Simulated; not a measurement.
# Li3Rh: further runs on a relaxed guess

The task, for Li3Rh: see how the gap depends on the functional.

Method: DFT PBE, scalar-relativistic, plane waves, PAW, unless a step names another level.

1 further run of the same task is left out (it didn't finish).

### 1 Starting point

The structure is monoclinic, space group P2/m (No. 10). Conventional cell: a = 2.565 Å, b = 4.385 Å, c = 5.132 Å, α = 90.00°, β = 97.96°, γ = 90.00°. Around Li (site symmetry m) lie 5 Li at 2.36 to 2.69 Å and 2 Rh at 2.65 Å. Li (site symmetry 2/m) has 6 Li at 2.57 to 2.69 Å and 2 Rh at 2.71 Å as nearest neighbours. Rh (site symmetry 2/m) has 2 Rh at 2.57 Å and 12 Li at 2.65 to 3.02 Å as nearest neighbours.

Coordinates:

```cif
data_structure
_symmetry_space_group_name_H-M 'P 1'
_symmetry_Int_Tables_number 1
_cell_length_a 2.5654
_cell_length_b 4.3852
_cell_length_c 5.1320
_cell_angle_alpha 90.000
_cell_angle_beta 97.958
_cell_angle_gamma 90.000
_cell_volume 57.18
loop_
_atom_site_label
_atom_site_type_symbol
_atom_site_fract_x
_atom_site_fract_y
_atom_site_fract_z
_atom_site_occupancy
Li1 Li 0.81651 0.00000 0.77650 1
Li2 Li 0.00000 0.50000 0.50000 1
Li3 Li 0.18349 0.00000 0.22350 1
Rh1 Rh 0.50000 0.50000 0.00000 1
```

It is the end of an earlier relaxation with the same method, from a generated guess; it needn't be the stable form of this composition. At a tolerance of 0.05 Å it has space group P2/m (No. 10); it has 14.29 Å³/atom, an uncorrected energy of -0.10 eV/atom over the elements and, on its mesh, gap none (metal).

### 2 Level of theory: r2SCAN

Contents of input.yaml:

```yaml
crystal:
  lattice:
    - [2.5654017, 0.0, 0.0]
    - [0.0, 4.3851547, 0.0]
    - [-0.7105191, 0.0, 5.082572]
  atoms:
    - { symbol: Li, position: [0.816508, 0.0, 0.776501] }
    - { symbol: Li, position: [0.0, 0.5, 0.5] }
    - { symbol: Li, position: [0.183492, 0.0, 0.223499] }
    - { symbol: Rh, position: [0.5, 0.5, 0.0] }
basis:
  ecutwfc: 500
kpoints:
  mp_grid: { grid: [18, 10, 10] }
  band_path:
    path:
      - [0.0, 0.0, 0.0]
      - [0.0, 0.5, 0.0]
      - [0.0, 0.5, 0.5]
      - [0.0, 0.0, 0.5]
      - [0.0, 0.0, 0.0]
      - [-0.5, 0.0, 0.5]
      - [-0.5, 0.5, 0.5]
      - [0.0, 0.5, 0.0]
      - [-0.5, 0.5, 0.0]
      - [-0.5, 0.0, 0.0]
      - [0.0, 0.0, 0.0]
    npoints: 14
hamiltonian:
  xc: r2scan
scf:
  occupations: { method: gaussian, width: 0.1 }
  n_extra_bands: 10
output:
  forces: true
  stress: true
  eigenvalues: true
  populations: true
  dos: { projected: true, de: 0.02, nscf_kmesh: { grid: [22, 12, 12] } }
  bader: true
  write_density: true
  write_potential: true
  elf: true
  volumetric_format: npy
```

Run with:

```bash
$ dft run input.yaml --threads 1 --pin off --max-ram 3072MiB --backend cpu --events-out ev --progress --plain --runs-dir out
```

Standard output:

```text
Warning: RAYON_NUM_THREADS=1 ignored (pool sized by the plan → 1); use --threads N
scf.n_extra_bands = 10 over 13 filled bands (N_el = 26.0): the run solves 23 bands
Engine: dft, aarch64-unknown-linux-gnu
Pseudopotentials: kind: paw
Pseudopotential: Li, paw, valence charge 3, recommended cutoff 500 eV (meta_gga), Li.paw
Pseudopotential: Rh, paw, valence charge 17, recommended cutoff 500 eV (meta_gga), Rh.paw
Functional definition: r2SCAN
  parameter k0 = 0.174
  parameter k1 = 0.065
  parameter a1 = 4.9479
  exchange = r2scan_x(k0 = k0, k1 = k1, a1 = a1)
  correlation = r2scan_c
Crystal: 4 atoms, lattice volume = 57.177 Å³
Basis set: ecut = 500 eV, 1471 PW (Γ), exchange–correlation on 80×128×160 points (64 copies of the dense FFT grid, shifted against one another)
Bands: 23, of which v1, the nominal top of the filled ones, is band 13 counted from 1 (12 counted from 0)
Symmetry: 4 space group operations
Space group: P2/m (ITA 10), of the structure as read, at distance tolerance 3.9e-5 Å
k-points: 552 of 1800
Non-local potential: Li, projectors of the file, l = 0: 3, l = 1: 2, l = 2: 1
Non-local potential: Rh, projectors of the file, l = 0: 3, l = 1: 2, l = 2: 2, l = 3: 1
PAW form: soft (Blöchl's): semilocal exchange-correlation on the pseudo side does not see the compensation charge
PAW frozen core: Rh, regenerated for the run's functional (the file was generated under x = pbe(κ = 0.804, μ = 0.2195149727645171), c = pbe(β = 0.06672455060314922))
PAW one-centre angular grid: Li, 302 points (default); XC on 327 of its mesh's 2665 points in the sphere
PAW one-centre angular grid: Rh, 590 points (default); XC on 160 Gauss nodes
Initial density: superposition of atomic densities (neutral atoms: chi_scale 0, normalization atom), corrected by the library's trained network
Initial wavefunctions: pseudopotential atomic-orbital guess
Functional: x = r2scan, c = r2scan; τ floored in thin density (d = 2e-4 eV/Å³)
SCF iter   1: F=—  HF=-7030.944786 eV  |F-HF|=—  |Δ(HF+E_count)|=         —  Δρ=1.20e-2  dr2=1.57e-1  dr2_τ=1.01e-2  ethr=1.77e-3  ⟨swp⟩=5.4  Hψ=51951  notcnv=0  defer=863
preconditioner: auto → none  [metal: Δε(μ)=0.002 eV  Ē_g=10.113 eV  σ=0.100 eV  W_gap=0.01  n_scr=8 (ndim 8)  ℏωp=17.0 eV  f_vac=0.000  D(μ)=2.43/eV (n_scr^D=14)  sad-step TF]
SCF iter   2: F=—  HF=-7030.962522 eV  |F-HF|=—  |Δ(HF+E_count)|=   1.77e-2  Δρ=9.41e-3  dr2=4.64e-2  dr2_τ=1.01e-2  ethr=6.06e-4  ⟨swp⟩=2.0  Hψ=20464  notcnv=0  defer=1993
SCF iter   3: F=—  HF=-7030.960862 eV  |F-HF|=—  |Δ(HF+E_count)|=   1.66e-3  Δρ=2.65e-3  dr2=4.12e-3  dr2_τ=8.02e-5  ethr=1.78e-4  ⟨swp⟩=1.2  Hψ=11048  notcnv=0  defer=1993
SCF iter   4: F=—  HF=-7030.961176 eV  |F-HF|=—  |Δ(HF+E_count)|=   3.13e-4  Δρ=6.05e-4  dr2=1.85e-4  dr2_τ=2.00e-5  ethr=1.58e-5  ⟨swp⟩=2.3  Hψ=15437  notcnv=0  defer=1993
SCF iter   5: F=—  HF=-7030.961207 eV  |F-HF|=—  |Δ(HF+E_count)|=   3.10e-5  Δρ=2.89e-4  dr2=8.29e-5  dr2_τ=2.27e-6  ethr=7.12e-7  ⟨swp⟩=1.8  Hψ=16105  notcnv=0  defer=1993
SCF iter   6: F=—  HF=-7030.961202 eV  |F-HF|=—  |Δ(HF+E_count)|=   5.29e-6  Δρ=4.12e-5  dr2=4.10e-7  dr2_τ=6.56e-8  ethr=3.19e-7  ⟨swp⟩=1.0  Hψ=10703  notcnv=0  defer=1993
SCF iter   7: F=-7030.961203 eV  HF=-7030.961202 eV  |F-HF|=2.47e-8  |Δ(HF+E_count)|=   9.84e-7  Δρ=7.09e-6  dr2=1.40e-8  dr2_τ=2.24e-9  ethr=3.85e-10  ⟨swp⟩=12.7  Hψ=83616  notcnv=0
SCF 1 converged in 7 iterations: F = -7030.961203 eV  dr2 = 1.40e-8
NSCF: frozen V_eff on 141 k-points
NSCF: frozen V_eff on 938 k-points
SCF converged after 7 iterations
Free energy (F): -7030.961203 eV
Harris-Foulkes:  -7030.961202 eV  (|F-HF|=2.47e-8)
Internal energy: -7030.950415 eV  (E = F + TS)
E sigma→0 (E₀):  -7030.955809 eV
Entropy (-TS):   -0.010788 eV (-2.697 meV/atom)
Fermi energy:    6.777865 eV
--- Per-component energies (eV) ---
  E_band       = -577.811664
  E_kinetic    = 639.831157
  E_local      = -3409.002932  (includes V_loc(G=0)·N_el)
  E_nonlocal   = 258.161674
  E_hartree    = 1295.328049
  E_xc         = -246.735692
  E_vxc        = -357.922608  (∫ρ·V_xc dr)
  E_paw        = -3670.818771  (= ΣΔE_a)
  E_vpaw       = -324.216272  (= ΣTr[D̂ρ^β])
  E_aug_tail   = 0.000270  (compensation charges beyond the density's cutoff)
  E_vtau       = 24.684075  (kinetic-family band-sum trace: ∫τ·v_τ [+ j·A + Jᵃ·Aᵃ] dr)
  E_ewald      = -1897.344212
  E_core_change = -0.369959  (= ΣΔE_core)
  E_smearing   = -0.010788  (= −TS)
  E_closure    = 0.000000  (closes the sum)
  Σ components = -7030.961203   (vs F -7030.961203, Δ=0.00e0)
--- Forces (eV/Å), atoms counted from 1 ---
  atom   1  Li    -0.00715828     0.00000000     0.06149438
  atom   2  Li     0.00000000     0.00000000     0.00000000
  atom   3  Li     0.00715828     0.00000000    -0.06149438
  atom   4  Rh     0.00000000     0.00000000     0.00000000
  max |Σ_I F_I| component: 6.94e-18 eV/Å
--- Stress (GPa, compression-positive) ---
       -2.019431       0.000000      -0.018063
        0.000000      -0.430868       0.000000
       -0.018062       0.000000      -0.325363
  P = ⅓ Tr σ = -0.9252 GPa (-9.252 kbar)
--- Band table (eV; the first three rows and the last of 552) ---
  k-point 0: bands = ["-73.3172", "-40.6999", "-40.6582", "-40.6336", "-40.3161", "-40.2939", "-40.2756", "1.5221", "2.8701", "3.9026", "4.6625", "6.9169", "6.9208", "7.1941", "7.2650", "7.7658", "13.6789", "13.7497", "15.7914", "16.9300", "18.0502", "22.0491", "23.4479"]
  k-point 1: bands = ["-73.3172", "-40.6999", "-40.6601", "-40.6325", "-40.3153", "-40.2938", "-40.2756", "1.5542", "2.8813", "3.9002", "4.6255", "6.5250", "6.9168", "6.9231", "7.3752", "8.5045", "13.2656", "13.6656", "16.3573", "16.6966", "18.4108", "21.5056", "23.3832"]
  k-point 2: bands = ["-73.3172", "-40.7000", "-40.6643", "-40.6302", "-40.3132", "-40.2938", "-40.2756", "1.6428", "2.9192", "3.8904", "4.5371", "5.7369", "6.9167", "6.9218", "7.6792", "9.4987", "12.4036", "13.6278", "16.3649", "17.4676", "19.0231", "20.4543", "23.2184"]
  k-point 551: bands = ["-73.2423", "-40.9242", "-40.6416", "-40.6313", "-40.5998", "-40.2522", "-40.2175", "3.2645", "3.4518", "5.2501", "5.7181", "6.3515", "7.5930", "8.0658", "9.9808", "10.6304", "12.4223", "13.6761", "14.6626", "14.7520", "17.6080", "18.0677", "20.8801"]
--- Löwdin populations: 4 sites ---
  site symbol       q [e]
     0     Li      2.6489
     1     Li      2.6341
     2     Li      2.6489
     3     Rh     17.7216
  spilling = 0.013329 (of n_electrons = 26.000000)
--- Bader charges: 4 sites ---
  site symbol  charge [e]  shift [e]
     0     Li      0.8283     0.0004
     1     Li      0.8349     0.0005
     2     Li      0.8283     0.0004
     3     Rh     -2.4915     0.0013
  estimated error of the sums over rays = 2.4e-4 e
```

Wall time 3.1 min (1 thread of Arm Neoverse V1, shared host); peak memory 1.2 GiB.

Site by site:

```
atom  Löwdin electrons  Bader charge (e)  Bader volume (Å³)
 Li1              2.65             +0.83                3.8
 Li2              2.63             +0.83                3.9
 Li3              2.65             +0.83                3.8
 Rh4             17.72             -2.49               45.8
```

The Löwdin counts miss 0.35 of the 26 electrons, which the atomic orbitals do not span, so they are no charges.

bands.tsv at the labelled points (eV, zero at the Fermi level; the bands nearest the Fermi level):

```tsv
point	band 9	band 10	band 11	band 12	band 13	band 14	band 15	band 16
Γ	-3.91	-2.88	-2.12	0.14	0.14	0.42	0.49	0.99
Z	-3.33	-2.62	-2.19	-1.79	0.10	0.15	0.38	0.64
D	-3.18	-2.70	-1.78	-1.33	-1.29	-0.09	0.14	0.15
B	-3.58	-3.05	-2.43	-2.33	0.14	0.14	2.08	3.69
Γ	-3.91	-2.88	-2.12	0.14	0.14	0.42	0.49	0.99
A	-3.32	-2.06	-1.18	-1.01	0.55	1.46	3.06	6.37
E	-3.33	-1.53	-1.06	-0.43	0.81	1.29	3.20	3.85
Z	-3.33	-2.62	-2.19	-1.79	0.10	0.15	0.38	0.64
C2	-3.42	-1.52	-1.46	-0.66	1.04	2.21	3.26	3.83
Y2	-3.33	-2.27	-1.59	-1.15	0.92	2.69	4.05	5.37
Γ	-3.91	-2.88	-2.12	0.14	0.14	0.42	0.49	0.99
```

States per cell in windows of 1 eV, from dos.tsv and pdos.tsv (zero at the Fermi level):

```
from  to  total  Li 2s  Rh 5s  Rh 4d
  -5  -4   0.59   0.20   0.22   0.14
  -4  -3   2.35   0.43   0.18   1.69
  -3  -2   3.47   0.59   0.23   2.56
  -2  -1   4.09   0.33   0.26   3.35
  -1   0   1.46   0.31   0.11   0.92
   0   1   1.72   0.57   0.13   0.73
   1   2   1.44   0.53   0.10   0.20
   2   3   1.12   0.32   0.06   0.11
   3   4   0.91   0.18   0.04   0.07
   4   5   0.52   0.08   0.02   0.02
   5   6   0.54   0.10   0.03   0.01
```

Below -5 eV lie 14 or so more states.

Density in a lattice plane of the grid's cell (edges 2.57 and 5.13 Å, at 0.500 of the third edge), which holds Li and Rh.

Ten even steps from ' ' (0.06 e/Å³) to '@' (14.54 e/Å³):
```
      ::++##%%**==::    
      ..--====--::      
        ........        
                        
                        
                        
                        
                        
--::..                ::
**==..              ..==
--::                ..::
                        
                        
                        
                        
                        
          ........      
        ::--====--..    
      ::==**%%##++::    
    ..::++%%@@%%++::..  
```
Columns run along the first of these edges and rows up along the second, over one cell in 12 and 20 even steps from the bottom left corner. Atoms in the plane (fractional): Li at (1.00, 0.50), Rh at (0.50, 0.00).

ELF in the same plane.

Ten even steps from '0' (0.02) to '9' (0.98):
```
223677776532
223467765322
222345543222
322223322223
332233222333
112233333332
000023443100
431002321002
995001110048
997100100179
984001110059
420012320013
000134432000
123333333221
333322233223
332222332222
222234554322
222356776432
223567777632
224677777642
```
Columns run along the first of these edges and rows up along the second, over one cell in 12 and 20 even steps from the bottom left corner. Atoms in the plane (fractional): Li at (1.00, 0.50), Rh at (0.50, 0.00).

Both are smooth fields of the valence electrons: close to the nuclei they are not physical.

Maxima of ELF outside the ion cores: 0.59 between the atoms, 1.6 Å from Li; 0.56 on the Li–Li line, 1.6 Å from Li.

(Part 1 of 2 ends here.)
